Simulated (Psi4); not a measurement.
# TeF2 (SMILES F[Te]F): Teter93/3-21G (C-PCM acetone)

What is the vertical ionisation energy of TeF2 at Teter93/3-21G (C-PCM acetone)? 

The calculation is run with Psi4 1.11.

1 further run of the same task is left out (it didn't finish).

### Step 1. Starting point

TeF2 has 3 atoms, charge 0, and is taken as a singlet. SMILES: `F[Te]F`. The shape comes from GFN2-xTB, which is rough for such elements, and wasn't checked as a minimum.

Bond lengths: Te1–F2 1.957 Å, Te1–F3 1.957 Å. Angles: F2–Te1–F3 90.3°.

### Step 2. Energy and one-electron properties at Teter93/3-21G (C-PCM acetone)

File input.dat:

```
memory 1600 mb

molecule molecule1 {
  0 1
  Te
  F 1 1.957435
  F 1 1.957163 2 90.33662
  units angstrom
  symmetry c1
}

set globals {
  basis    3-21G
  scf_type pk
  pcm      true
}

pcm = {
  Units = Angstrom
  Medium {
    SolverType = CPCM
    Solvent = Acetone
  }
  Cavity {
    Type = GePol
    RadiiSet = UFF
    Scaling = False
    Area = 0.4
    Mode = Implicit
  }
}

result, w = energy('teter93', return_wfn=True)
oeprop(w, 'MULLIKEN_CHARGES', 'MAYER_INDICES', 'MULTIPOLE(3)')
```

The run is started by

```
$ psi4 -i input.dat -o output.dat -n 1
```

output.dat:

```text
[...]
  Running in c1 symmetry.
[...]
  Nuclear repulsion =  268.497657342704429
[...]
  Multiplicity = 1
[...]
  Nalpha       = 35
  Nbeta        = 35
[...]
    Number of basis functions: 51
[...]
   @RKS iter   1: -6777.32722270577779   -3.06559e+00   1.12090e-02 ADIIS/DIIS
[...]
   @RKS iter   8: -6777.41961600655213   -5.12964e-08   6.35609e-07 DIIS
[...]
    Orbital Energies [Eh]
    ---------------------
    Doubly Occupied:
       1A   -1109.425167     2A   -166.295370     3A   -155.550006
       4A   -155.549502     5A   -155.546019     6A    -33.100735
       7A    -28.522607     8A    -28.521089     9A    -28.512681
      10A    -23.911945    11A    -23.911376    12A    -20.800437
      13A    -20.799711    14A    -20.794137    15A    -20.793134
      16A    -20.791915    17A     -5.624579    18A     -4.067407
      19A     -4.063599    20A     -4.043269    21A     -1.671602
      22A     -1.668688    23A     -1.652269    24A     -1.649318
      25A     -1.645724    26A     -1.019157    27A     -0.998586
      28A     -0.546847    29A     -0.382760    30A     -0.352671
      31A     -0.323516    32A     -0.293896    33A     -0.293324
      34A     -0.283702    35A     -0.169123
[...]
  @RKS Final Energy: -6777.41961600655213
   => Energetics <=
    Nuclear Repulsion Energy =            268.4976573427044286
    One-Electron Energy =               -9878.8888302737923368
    Two-Electron Energy =                3018.0552453719587902
    DFT Exchange-Correlation Energy =    -185.0731305810713252
    Empirical Dispersion Energy =           0.0000000000000000
    VV10 Nonlocal Energy =                  0.0000000000000000
    PCM Polarization Energy =              -0.0105578663521044
    Total Energy =                      -6777.4196160065521326
[...]
 Multipole Moments:
 ------------------------------------------------------------------------------------
     Multipole            Electronic (a.u.)      Nuclear  (a.u.)        Total (a.u.)
 ------------------------------------------------------------------------------------
 L = 1.  Multiply by 2.5417464519 to convert [e a0] to [Debye]
 Dipole X            :          4.9068261           -3.9921936            0.9146325
 Dipole Y            :          4.8790267           -3.9693624            0.9096643
 Dipole Z            :          0.0000000            0.0000000            0.0000000
 Magnitude           :                                                    1.2899774
 L = 2.  Multiply by 1.3450342976 to convert [e a0^2] to [Debye ang]
 Quadrupole XX       :       -135.3113367          107.5057724          -27.8055642
 Quadrupole XY       :         16.8136429          -16.2342898            0.5793531
[...]
  Mulliken Charges: (a.u.)
   Center  Symbol    Alpha    Beta     Spin     Total
       1    TE    25.63025 25.63025  0.00000  0.73950
       2     F     4.68487  4.68487  0.00000 -0.36974
       3     F     4.68488  4.68488  0.00000 -0.36976
   Total alpha = 35.00000, Total beta = 35.00000, Total charge = -0.00000
  Mayer Bond Indices:
[...]
```

Wall time 2.3 s (1 thread of Intel Xeon Platinum 8375C at 2.90GHz (Ice Lake), shared host); peak memory 0.23 GiB.

Atomic charges (e):

```
atom  Mulliken
 Te1    +0.740
  F2    -0.370
  F3    -0.370
```

### Step 3. The doublet cation, same level

File job.in:

```
memory 1600 mb

molecule system {
  1 2
  Te     0.004940    -0.008070    -0.919920
  F      1.385420    -0.017500     0.467790
  F     -1.390360     0.025580     0.452120
  symmetry c1
}

set {
  reference uks
  scf_type pk
  pcm true
}

pcm = {
  Units = Angstrom
  Medium {
    SolverType = CPCM
    Solvent = Acetone
  }
  Cavity {
    Type = GePol
    RadiiSet = UFF
    Scaling = False
    Area = 0.4
    Mode = Implicit
  }
}

E, wfn = energy("teter93/3-21G", return_wfn=True)
oeprop(wfn, "MULLIKEN_CHARGES", "MAYER_INDICES", "MULTIPOLE(3)")
```

The run is started by

```
$ psi4 -i job.in -o job.out -n 1
```

job.out, cut to the lines that bear on the results:

```text
[...]
  Running in c1 symmetry.
[...]
  Nuclear repulsion =  268.497615880695548
[...]
  Multiplicity = 2
[...]
  Nalpha       = 35
  Nbeta        = 34
[...]
    Number of basis functions: 51
[...]
   @UKS iter   1: -6777.17324763497891   -2.91161e+00   9.33480e-03 ADIIS/DIIS
[...]
   @UKS iter   8: -6777.21439394775825   -1.43141e-07   6.96790e-07 DIIS
[...]
   @S^2 Observed:                7.503020508E-01
[...]
  @UKS Final Energy: -6777.21439394775825
   => Energetics <=
    Nuclear Repulsion Energy =            268.4976158806955482
    One-Electron Energy =               -9856.6045444346855220
    Two-Electron Energy =                2995.6952944818499418
    DFT Exchange-Correlation Energy =    -184.6768043382006681
    Empirical Dispersion Energy =           0.0000000000000000
    VV10 Nonlocal Energy =                  0.0000000000000000
    PCM Polarization Energy =              -0.1259555374165803
    Total Energy =                      -6777.2143939477582535
[...]
 Multipole Moments:
 ------------------------------------------------------------------------------------
     Multipole            Electronic (a.u.)      Nuclear  (a.u.)        Total (a.u.)
 ------------------------------------------------------------------------------------
 L = 1.  Multiply by 2.5417464519 to convert [e a0] to [Debye]
 Dipole X            :         -0.0388798            0.0309956           -0.0078842
 Dipole Y            :         -7.0869433            5.6296090           -1.4573343
 Dipole Z            :         -0.0000000           -0.0000000           -0.0000000
 Magnitude           :                                                    1.4573556
 L = 2.  Multiply by 1.3450342976 to convert [e a0^2] to [Debye ang]
 Quadrupole XX       :       -148.6340134          123.8496093          -24.7844040
 Quadrupole XY       :          0.2019708           -0.1959758            0.0059950
[...]
  Mulliken Charges: (a.u.)
   Center  Symbol    Alpha    Beta     Spin     Total
       1    TE    25.62926 24.86494  0.76432  1.50581
       2     F     4.68536  4.56753  0.11784 -0.25289
       3     F     4.68538  4.56754  0.11784 -0.25291
   Total alpha = 35.00000, Total beta = 34.00000, Total charge =  1.00000
  Mayer Bond Indices:
  Total Bond Index:
  Irrep: 1 Size: 3 x 3
[...]
```

It took 2.4 s on 1 thread of Intel Xeon Platinum 8375C at 2.90GHz (Ice Lake), shared host; peak memory 0.23 GiB.

Atomic charges (e):

```
atom  Mulliken
 Te1    +1.506
  F2    -0.253
  F3    -0.253
```

### Step 4. Summary of results

At Teter93/3-21G (C-PCM acetone):

```
                                          quantity           value
                        singlet TeF2: total energy  -6777.41962 Eh
                       singlet TeF2: dipole moment          3.28 D
                         singlet TeF2: HOMO energy        -4.60 eV
                         singlet TeF2: LUMO energy        -2.85 eV
                       singlet TeF2: HOMO–LUMO gap         1.75 eV
          singlet TeF2: solvent term in the energy    -27.7 kJ/mol
                      doublet cation: total energy  -6777.21439 Eh
doublet cation: HOMO energy (highest over α and β)        -7.39 eV
 doublet cation: LUMO energy (lowest over α and β)        -6.59 eV
        doublet cation: solvent term in the energy   -330.7 kJ/mol
                              doublet cation: ⟨S²⟩           0.750
vertical ionisation energy (to the doublet cation)        5.584 eV
```

**Reading.** Removing an electron at fixed nuclei costs 5.58 eV (129 kcal/mol). The continuum is in equilibrium with both charges, so this lies below a true vertical value in solution, where the slow polarisation stays frozen. −ε(HOMO) before ionisation, 4.60 eV, is 0.98 eV below this ionisation energy. Relativity is left out (singlet TeF2) although the molecule holds a heavy atom. Mulliken charges (doublet cation) run from -0.25 on F3 to +1.51 on Te1; they depend strongly on the basis. Relativity is left out (doublet cation) although the molecule holds a heavy atom.
